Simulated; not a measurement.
# Zn4Ge: a trial structure relaxed, part 4 of 4

The task: take a trial cell of Zn4Ge to zero force and stress.

DFT PBE, scalar-relativistic, plane waves, PAW.

### Step 5. Changed: occupations.method cold, occupations.width 0.001

Contents of input.yaml:

```yaml
crystal:
  lattice:
    - [4.6377407765, 0.0, 0.0]
    - [-2.3188703883, 4.0164013286, 0.0]
    - [0.0, 0.0, 5.2322505081]
  atoms:
    - { symbol: Zn, position: [0.3333333333, 0.6666666667, 0.5] }
    - { symbol: Zn, position: [0.6666666667, 0.3333333333, 0.5] }
    - { symbol: Zn, position: [0.3333333333, 0.6666666667, 0.0] }
    - { symbol: Zn, position: [0.6666666667, 0.3333333333, 0.0] }
    - { symbol: Ge, position: [0.0, 0.0, 0.0] }
basis:
  ecutwfc: 420
kpoints:
  mp_grid: { grid: [12, 12, 8] }
hamiltonian:
  xc: pbe
scf:
  occupations: { method: cold, width: 0.001 }
output:
  forces: true
  eigenvalues: true
  stress: true
```

On the command line:

```
$ dft run input.yaml --threads 1 --pin off --max-ram 2560MiB --backend cpu --events-out ev --progress --plain --runs-dir out
```

The program printed, cut to the lines that bear on the results:

```text
Warning: RAYON_NUM_THREADS=1 ignored (pool sized by the plan → 1); use --threads N
[...]
Pseudopotentials: kind: paw
Pseudopotential: Zn, paw, valence charge 12, recommended cutoff 420 eV (normal), Zn.paw
Pseudopotential: Ge, paw, valence charge 14, recommended cutoff 420 eV (normal), Ge.paw
Functional definition: PBE
[...]
Crystal: 5 atoms, lattice volume = 97.461 Å³
[...]
  atom   2  Zn     0.00000000     0.00000000     0.00000000
  atom   3  Zn     0.00000000    -0.00000000     0.00000000
  atom   4  Zn    -0.00000000     0.00000000     0.00000000
  atom   5  Ge     0.00000000    -0.00000000     0.00000000
[...]
--- Stress (GPa, compression-positive) ---
       -0.022639      -0.000000       0.000000
       -0.000000      -0.022639       0.000000
        0.000000       0.000000       0.027843
  P = ⅓ Tr σ = -0.0058 GPa (-0.058 kbar)
--- Band table (eV; the first three rows and the last of 95) ---
[...]
```

It took 64 s on 1 thread of Intel Xeon at 2.50GHz (Skylake/Cascade Lake), shared host; peak memory 0.55 GiB.

| run | ending | energy change | pressure (GPa) | gap (eV) | force (eV/Å) | cycles | time |
| --- | --- | --- | --- | --- | --- | --- | --- |
| step 4 | converged | 0 | 0.0 | 0.00 | 0.00 | - | 5.4 min |
| variant | converged | 0.0 meV/atom (σ→0) | 0.0 | 0.00 | 0.00 | 14 | 64 s |

Changing the smearing hardly moves the energy: 0.0 meV/atom.

### Step 6. Summary of results

The summary covers parts 1 to 4. Changes of volume or cell count from the first structure of part 1.

| quantity | value |
| --- | --- |
| symmetry at the end (tolerance 0.05 Å) | space group P6/mmm (No. 191) |
| conventional cell | a = 4.638 Å, b = 4.638 Å, c = 5.232 Å, α = 90.00°, β = 90.00°, γ = 120.00° |
| volume | 19.49 Å³/atom |
| energy over the elements | +0.30 eV/atom |
| gap on the mesh | none (metal) |

**Reading.** The space group P6/mmm (No. 191) is kept, and the volume per atom grows by 27.7 % from the first guess. The formation energy is positive, so the separate elements lie lower. No finished test with a distortion of lower symmetry is shown, so the end may be a saddle point.
